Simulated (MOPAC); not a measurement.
# CH5ClN2W (SMILES [CH3][W](=[NH])(=[NH])[Cl]) at PM6-D3H4

What is the vertical ionisation energy of CH5ClN2W at PM6-D3H4? 

Program for the calculation: MOPAC 23.2.5.

### 1 The system as given

CH5ClN2W: 10 atoms, total charge 0, spin state singlet. SMILES: `[CH3][W](=[NH])(=[NH])[Cl]`. Geometry: optimised at PM6-D3H4.

Bond lengths: C1–W2 2.157 Å, W2–N3 1.806 Å, W2–N4 1.806 Å, W2–Cl5 2.362 Å, C1–H6 1.122 Å, C1–H7 1.113 Å, C1–H8 1.113 Å, N3–H9 0.978 Å, N4–H10 0.978 Å. Some angles: C1–W2–N3 104.0°, C1–W2–N4 104.0°, C1–W2–Cl5 107.1°, N3–W2–N4 125.3°, N3–W2–Cl5 107.6°, N4–W2–Cl5 107.6°, W2–C1–H6 105.0°, W2–C1–H7 111.2°, W2–C1–H8 111.2°, W2–N3–H9 171.2°.

### 2 Vibrational wavenumbers at PM6-D3H4

File ch5cln2w.mop:

```
PM6-D3H4 FORCE THERMO(200,600,200) AUX(PRECISION=6) THREADS=1
CH5ClN2W charge 0

C -1.480238 1 0.133302 1 -0.367210 1
W 0.613499 1 0.279730 1 0.130451 1
N 0.703157 1 -0.326780 1 1.829652 1
N 1.453232 1 -0.460651 1 -1.287220 1
Cl 1.158908 1 2.577730 1 0.162901 1
H -1.700604 1 -0.966355 1 -0.372694 1
H -2.111318 1 0.635340 1 0.399215 1
H -1.684256 1 0.558590 1 -1.374791 1
H 0.860366 1 -0.744593 1 2.699439 1
H 1.980136 1 -0.944457 1 -1.953642 1
```

On the command line:

```sh
$ mopac ch5cln2w.mop
```

ch5cln2w.out:

```text
MOPAC v23.2.5
PM6-D3H4 CALCULATION RESULTS

 *  PM6-D3H4   - CORRECT DISPERSION AND HYDROGEN BOND TERMS USING THE D3H4 METHOD
 *  FORCE      - FORCE CALCULATION SPECIFIED
 *  THREADS=1  - MULTI-THREADING NOT USED
 *  AUX        - OUTPUT AUXILIARY INFORMATION
 *  THERMO     - THERMODYNAMIC QUANTITIES TO BE CALCULATED
PM6-D3H4 FORCE THERMO(200,600,200) AUX(PRECISION=6) THREADS=1
 CH5ClN2W charge 0

   ATOM   CHEMICAL          X               Y               Z
  NUMBER   SYMBOL      (ANGSTROMS)     (ANGSTROMS)     (ANGSTROMS)

     1       C         -1.48023800  *   0.13330200  *  -0.36721000  *
     2       W          0.61349900  *   0.27973000  *   0.13045100  *
     3       N          0.70315700  *  -0.32678000  *   1.82965200  *
[... 6 lines of this table left out ...]
    10       H          1.98013600  *  -0.94445700  *  -1.95364200  *

          CARTESIAN COORDINATES

    NO.       ATOM           X           Y           Z

     1         C         -1.4802      0.1333     -0.3672
     2         W          0.6135      0.2797      0.1305
     3         N          0.7032     -0.3268      1.8297
[... 6 lines of this table left out ...]
    10         H          1.9801     -0.9445     -1.9536

           Empirical Formula: C H5 N2 W Cl  =    10 atoms

      MOLECULAR POINT GROUP   :   Cs

      RHF CALCULATION, NO. OF DOUBLY OCCUPIED LEVELS = 16

          HEAT OF FORMATION =     -10.071757 KCALS/MOLE

          CARTESIAN COORDINATE DERIVATIVES

   NUMBER  ATOM         X            Y            Z

     1       C      0.001035    -0.000513     0.000180
     2       W      0.006753    -0.002541     0.013019
     3       N     -0.002367    -0.000033    -0.002466
[... 6 lines of this table left out ...]
    10       H     -0.000243    -0.000636     0.000906

 DIPOLE           X         Y         Z       TOTAL
 POINT-CHG.    -0.185     0.949     2.158     2.364
 HYBRID        -0.192    -0.319    -0.727     0.817
 SUM           -0.377     0.629     1.431     1.608

          GRADIENT NORM =   0.02415

          TIME FOR SCF CALCULATION =    0.02

          TIME FOR DERIVATIVES     =    0.00

          MOLECULAR WEIGHT =  264.37

          ROTATIONAL CONSTANTS IN CM(-1)

          A =    0.10176624   B =    0.05911926   C =    0.05809198

           PRINCIPAL MOMENTS OF INERTIA IN UNITS OF 10**(-40)*GRAM-CM**2

          A =      275.0691   B =      473.4963   C =      481.8695

          ORIENTATION OF MOLECULE IN FORCE CALCULATION

    NO.       ATOM         X         Y         Z

     1          C      -2.1753    0.0880    0.2002
     2          W      -0.0183    0.0880    0.2002
     3          N       0.4196    1.8406    0.2002
[... 6 lines of this table left out ...]
    10          H       0.7443   -1.6296    2.2442

    FIRST DERIVATIVES WILL BE USED IN THE CALCULATION OF SECOND DERIVATIVES

          ESTIMATED TIME TO COMPLETE CALCULATION =        1.17 SECONDS

    FOR POINT-GROUP Cs   THERE ARE   2 UNIQUE SYMMETRY FUNCTIONS.

 STEP:   1 TIME =     0.02 SECS, INTEGRAL =      0.02 TIME LEFT: 172799.96
 STEP:   2 TIME =     0.01 SECS, INTEGRAL =      0.03 TIME LEFT: 172799.95
 STEP:   3 TIME =     0.02 SECS, INTEGRAL =      0.04 TIME LEFT: 172799.94
 STEP:   4 TIME =     0.02 SECS, INTEGRAL =      0.06 TIME LEFT: 172799.92
 STEP:   5 TIME =     0.02 SECS, INTEGRAL =      0.08 TIME LEFT: 172799.90
 STEP:   6 TIME =     0.02 SECS, INTEGRAL =      0.10 TIME LEFT: 172799.88
 STEP:   7 TIME =     0.02 SECS, INTEGRAL =      0.11 TIME LEFT: 172799.87
 STEP:   8 TIME =     0.02 SECS, INTEGRAL =      0.13 TIME LEFT: 172799.85
 STEP:   9 TIME =     0.02 SECS, INTEGRAL =      0.15 TIME LEFT: 172799.83
 STEP:  10                       INTEGRAL =      0.15 TIME LEFT: 172799.83
 STEP:  11                       INTEGRAL =      0.15 TIME LEFT: 172799.83
 STEP:  12                       INTEGRAL =      0.15 TIME LEFT: 172799.83
 STEP:  13 TIME =     0.02 SECS, INTEGRAL =      0.16 TIME LEFT: 172799.82
 STEP:  14 TIME =     0.02 SECS, INTEGRAL =      0.18 TIME LEFT: 172799.80
 STEP:  15 TIME =     0.02 SECS, INTEGRAL =      0.20 TIME LEFT: 172799.79
 STEP:  16 TIME =     0.02 SECS, INTEGRAL =      0.21 TIME LEFT: 172799.77
 STEP:  17 TIME =     0.01 SECS, INTEGRAL =      0.22 TIME LEFT: 172799.76
 STEP:  18 TIME =     0.02 SECS, INTEGRAL =      0.24 TIME LEFT: 172799.74
 STEP:  19 TIME =     0.01 SECS, INTEGRAL =      0.25 TIME LEFT: 172799.73
 STEP:  20 TIME =     0.02 SECS, INTEGRAL =      0.27 TIME LEFT: 172799.71
 STEP:  21 TIME =     0.01 SECS, INTEGRAL =      0.28 TIME LEFT: 172799.70
 STEP:  22                       INTEGRAL =      0.28 TIME LEFT: 172799.70
 STEP:  23                       INTEGRAL =      0.28 TIME LEFT: 172799.70
 STEP:  24                       INTEGRAL =      0.28 TIME LEFT: 172799.70
 STEP:  25 TIME =     0.01 SECS, INTEGRAL =      0.29 TIME LEFT: 172799.69
 STEP:  26 TIME =     0.02 SECS, INTEGRAL =      0.30 TIME LEFT: 172799.68
 STEP:  27 TIME =     0.01 SECS, INTEGRAL =      0.32 TIME LEFT: 172799.66
 STEP:  28                       INTEGRAL =      0.32 TIME LEFT: 172799.66
 STEP:  29                       INTEGRAL =      0.32 TIME LEFT: 172799.66
 STEP:  30                       INTEGRAL =      0.32 TIME LEFT: 172799.66

(To convert to Hartree/Bohr^2, multiply by (10^(-21) x N x a0^2)/(4.184 x 627.51) =  0.0642)

           FORCE MATRIX IN MILLIDYNES/ANGSTROM

[... 16 lines left out ...]
          HEAT OF FORMATION =     -10.071757 KCALS/MOLE
[... 35 lines left out ...]
           MASS-WEIGHTED COORDINATE ANALYSIS (NORMAL COORDINATES)
[... 35 lines left out ...]
 TRANSITION DIPOLE   0.0774         C  1 -- H  8         +31.4% (505.0%)      0.1%
[... 7 lines left out ...]
 TRANSITION DIPOLE   0.2169         C  1 -- H  7         +24.7% (388.1%)     20.8%
[... 7 lines left out ...]
 TRANSITION DIPOLE   0.1378         W  2 -- N  4         +19.4% (128.4%)     10.6%
[... 7 lines left out ...]
 TRANSITION DIPOLE   0.1558         C  1 -- H  6         +15.1% (102.8%)     99.5%
[... 7 lines left out ...]
 TRANSITION DIPOLE   0.1209         C  1 -- H  6         +22.7% (206.4%)      0.0%
[... 7 lines left out ...]
 TRANSITION DIPOLE   0.6032         W  2 -- N  3         +28.9% ( 78.4%)      0.3%
[... 7 lines left out ...]
 TRANSITION DIPOLE   2.9815         W  2 -- N  3         +12.2% ( 41.2%)      5.1%
[... 7 lines left out ...]
 TRANSITION DIPOLE   0.8000         C  1 -- H  8         +25.2% ( 91.7%)      0.1%
[... 7 lines left out ...]
 TRANSITION DIPOLE   0.7329         C  1 -- W  2         +27.4% (107.7%)     93.7%
[... 7 lines left out ...]
 TRANSITION DIPOLE   0.5981         C  1 -- H  7         +35.0% ( 89.7%)      9.8%
[... 7 lines left out ...]
 TRANSITION DIPOLE   0.8010         N  3 -- H  9         +33.2% ( 69.5%)      3.7%
[... 7 lines left out ...]
 TRANSITION DIPOLE   0.0567         N  3 -- H  9         +46.2% ( 69.7%)      0.0%
[... 5 lines left out ...]
 VIBRATION         13    7A'          ATOM PAIR      ENERGY CONTRIBUTION    RADIAL
 FREQUENCY           813.75         N  3 -- H  9         +45.6% ( 69.5%)      0.7%
 TRANSITION DIPOLE   0.7601         N  4 -- H 10         +45.6% ( 69.5%)      0.7%
 TRAVEL (Ang.)       0.3879         W  2 -- N  3          +3.9% ( 20.4%)     17.1%
 REDUCED MASS        0.5507         W  2 -- N  4          +3.9% ( 20.4%)     16.9%
 EFFECTIVE MASS      2.7296
 FORCE CONSTANT      0.2149

 VIBRATION         14    8A'          ATOM PAIR      ENERGY CONTRIBUTION    RADIAL
 FREQUENCY           831.39         N  3 -- H  9         +44.3% ( 68.5%)      1.1%
 TRANSITION DIPOLE   0.3562         N  4 -- H 10         +44.3% ( 68.5%)      1.1%
 TRAVEL (Ang.)       0.3636         W  2 -- N  3          +5.6% ( 24.3%)     27.8%
 REDUCED MASS        0.6136         W  2 -- N  4          +5.6% ( 24.3%)     27.7%
 EFFECTIVE MASS      3.1456
 FORCE CONSTANT      0.2499

 VIBRATION         15    7A"          ATOM PAIR      ENERGY CONTRIBUTION    RADIAL
 FREQUENCY           897.32         W  2 -- N  4         +29.5% ( 79.4%)     99.4%
 TRANSITION DIPOLE   1.4906         W  2 -- N  3         +29.5% ( 79.4%)     99.4%
 TRAVEL (Ang.)       0.1179         N  4 -- H 10         +19.0% ( 63.7%)     75.4%
 REDUCED MASS        5.4060         N  3 -- H  9         +19.0% ( 63.7%)     75.2%
 EFFECTIVE MASS     22.8940
 FORCE CONSTANT      2.5646

 VIBRATION         16    9A'          ATOM PAIR      ENERGY CONTRIBUTION    RADIAL
 FREQUENCY           898.25         W  2 -- N  4         +29.7% ( 81.2%)     90.0%
 TRANSITION DIPOLE   1.2645         W  2 -- N  3         +29.7% ( 81.2%)     89.9%
 TRAVEL (Ang.)       0.1243         N  3 -- H  9         +20.0% ( 66.7%)     85.4%
 REDUCED MASS        4.8558         N  4 -- H 10         +20.0% ( 66.7%)     85.4%
 EFFECTIVE MASS     18.2141
 FORCE CONSTANT      2.3084

 VIBRATION         17   10A'          ATOM PAIR      ENERGY CONTRIBUTION    RADIAL
 FREQUENCY          1275.68         C  1 -- H  6         +31.4% ( 55.2%)      3.2%
 TRANSITION DIPOLE   0.8590         C  1 -- H  7         +29.8% ( 53.7%)      1.8%
 TRAVEL (Ang.)       0.2794         C  1 -- H  8         +29.8% ( 53.7%)      1.7%
 REDUCED MASS        0.6771         C  1 -- W  2          +9.0% ( 29.6%)     97.3%
 EFFECTIVE MASS      2.5101
 FORCE CONSTANT      0.6492

 VIBRATION         18    8A"          ATOM PAIR      ENERGY CONTRIBUTION    RADIAL
 FREQUENCY          1338.99         C  1 -- H  6         +54.5% ( 63.3%)      0.0%
 TRANSITION DIPOLE   0.4253         C  1 -- H  8         +20.4% ( 38.7%)     14.2%
 TRAVEL (Ang.)       0.3379         C  1 -- H  7         +20.4% ( 38.7%)     14.1%
 REDUCED MASS        0.4411         C  1 -- W  2          +4.7% ( 18.5%)      0.0%
 EFFECTIVE MASS      1.5911
 FORCE CONSTANT      0.4659

 VIBRATION         19   11A'          ATOM PAIR      ENERGY CONTRIBUTION    RADIAL
 FREQUENCY          1356.22         C  1 -- H  7         +44.8% ( 58.0%)      2.5%
 TRANSITION DIPOLE   0.3723         C  1 -- H  8         +44.8% ( 58.0%)      2.5%
 TRAVEL (Ang.)       0.3241         C  1 -- H  6          +5.9% ( 21.0%)     98.7%
 REDUCED MASS        0.4732         C  1 -- W  2          +4.5% ( 18.3%)     11.3%
 EFFECTIVE MASS      1.6053
 FORCE CONSTANT      0.5128

 VIBRATION         20   12A'          ATOM PAIR      ENERGY CONTRIBUTION    RADIAL
 FREQUENCY          2648.72         C  1 -- H  6         +70.2% ( 86.6%)     99.7%
 TRANSITION DIPOLE   0.5016         C  1 -- H  8         +14.5% ( 39.3%)     86.7%
 TRAVEL (Ang.)       0.2158         C  1 -- H  7         +14.5% ( 39.3%)     86.8%
 REDUCED MASS        0.5468         C  1 -- W  2          +0.8% (  9.1%)      0.4%
 EFFECTIVE MASS      1.4376
 FORCE CONSTANT      2.2602

 VIBRATION         21    9A"          ATOM PAIR      ENERGY CONTRIBUTION    RADIAL
 FREQUENCY          2665.00         C  1 -- H  8         +49.2% ( 72.6%)     98.1%
 TRANSITION DIPOLE   0.4110         C  1 -- H  7         +49.2% ( 72.6%)     98.1%
 TRAVEL (Ang.)       0.2250         C  1 -- W  2          +0.9% (  9.6%)      0.0%
 REDUCED MASS        0.5000         C  1 -- H  6          +0.8% (  9.2%)      0.0%
 EFFECTIVE MASS      1.4600
 FORCE CONSTANT      2.0923

 VIBRATION         22   13A'          ATOM PAIR      ENERGY CONTRIBUTION    RADIAL
 FREQUENCY          2811.07         C  1 -- H  8         +36.1% ( 56.7%)     98.5%
 TRANSITION DIPOLE   0.6115         C  1 -- H  7         +36.1% ( 56.7%)     98.6%
 TRAVEL (Ang.)       0.2684         C  1 -- H  6         +27.6% ( 49.5%)     97.4%
 REDUCED MASS        0.3329         C  1 -- W  2          +0.1% (  3.5%)     99.5%
 EFFECTIVE MASS      1.0826
 FORCE CONSTANT      1.5499

 VIBRATION         23   14A'          ATOM PAIR      ENERGY CONTRIBUTION    RADIAL
 FREQUENCY          2881.30         N  4 -- H 10         +49.5% ( 70.7%)    100.0%
 TRANSITION DIPOLE   0.4877         N  3 -- H  9         +49.5% ( 70.7%)    100.0%
 TRAVEL (Ang.)       0.2231         W  2 -- N  4          +0.5% (  7.2%)     98.3%
 REDUCED MASS        0.4700         W  2 -- N  3          +0.5% (  7.2%)     98.2%
 EFFECTIVE MASS      1.4718
 FORCE CONSTANT      2.2991

 VIBRATION         24   10A"          ATOM PAIR      ENERGY CONTRIBUTION    RADIAL
 FREQUENCY          2881.94         N  3 -- H  9         +49.5% ( 70.7%)    100.0%
 TRANSITION DIPOLE   0.6290         N  4 -- H 10         +49.5% ( 70.7%)    100.0%
 TRAVEL (Ang.)       0.2231         W  2 -- N  3          +0.5% (  7.3%)     98.3%
 REDUCED MASS        0.4702         W  2 -- N  4          +0.5% (  7.3%)     98.3%
 EFFECTIVE MASS      1.4699
 FORCE CONSTANT      2.3008

      SYMMETRY NUMBER FOR POINT-GROUP Cs  =  1

          SYSTEM IS A GROUND STATE

 CH5ClN2W charge 0

          MOLECULE IS NOT LINEAR

          THERE ARE 24 GENUINE VIBRATIONS IN THIS SYSTEM
          THIS THERMODYNAMICS CALCULATION IS LIMITED TO
          MOLECULES WHICH HAVE NO INTERNAL ROTATIONS

                    CALCULATED THERMODYNAMIC PROPERTIES
                                          *
   TEMP. (K)   PARTITION FUNCTION   H.O.F.    ENTHALPY  HEAT CAPACITY ENTROPY
                                   KCAL/MOL   CAL/MOLE    CAL/K/MOL  CAL/K/MOL

 298.00  VIB.     0.4678D+02                  2967.6024    19.4175    17.6000
         ROT.     0.2826D+06                   888.2803     2.9808    27.9238
         INT.     0.1322D+08                  3855.8827    22.3983    45.5238
[... 19 lines of this table left out ...]
         TOT.                        0.068   15476.2419    38.3316   111.1890

   *: NOTE: HEATS OF FORMATION ARE RELATIVE TO THE
            ELEMENTS IN THEIR STANDARD STATE AT 298K
              (=  Standard Enthalpy of Formation).

            Hvib:  Zero-point energy is not included.
                   frequencies of less than zero cm-1 are not included.
            Hrot = (3/2)RT
            Htra = (3/2)RT + pV = (5/2)RT

            Heat capacity is Cp, not Cv

           FORCE CONSTANT IN CARTESIAN COORDINATES (Millidynes/A)

    ATOM   CHEMICAL       X               Y               Z
   NUMBER   SYMBOL  FORCE CONSTANT  FORCE CONSTANT  FORCE CONSTANT

      1       C        5.247075        5.659825        5.369753
      2       W        5.133295        9.697154        5.938794
      3       N        1.763610        9.499637        1.103497
[... 6 lines of this table left out ...]
     10       H        0.791374        1.650845        2.857449

 *                    *
 * JOB ENDED NORMALLY *
 *                    *

 TOTAL JOB TIME:             0.35 SECONDS

 == MOPAC DONE ==
```

Wall time 0.39 s (1 thread of Arm Neoverse N1, shared host).

(Part 1 of 2 ends here.)
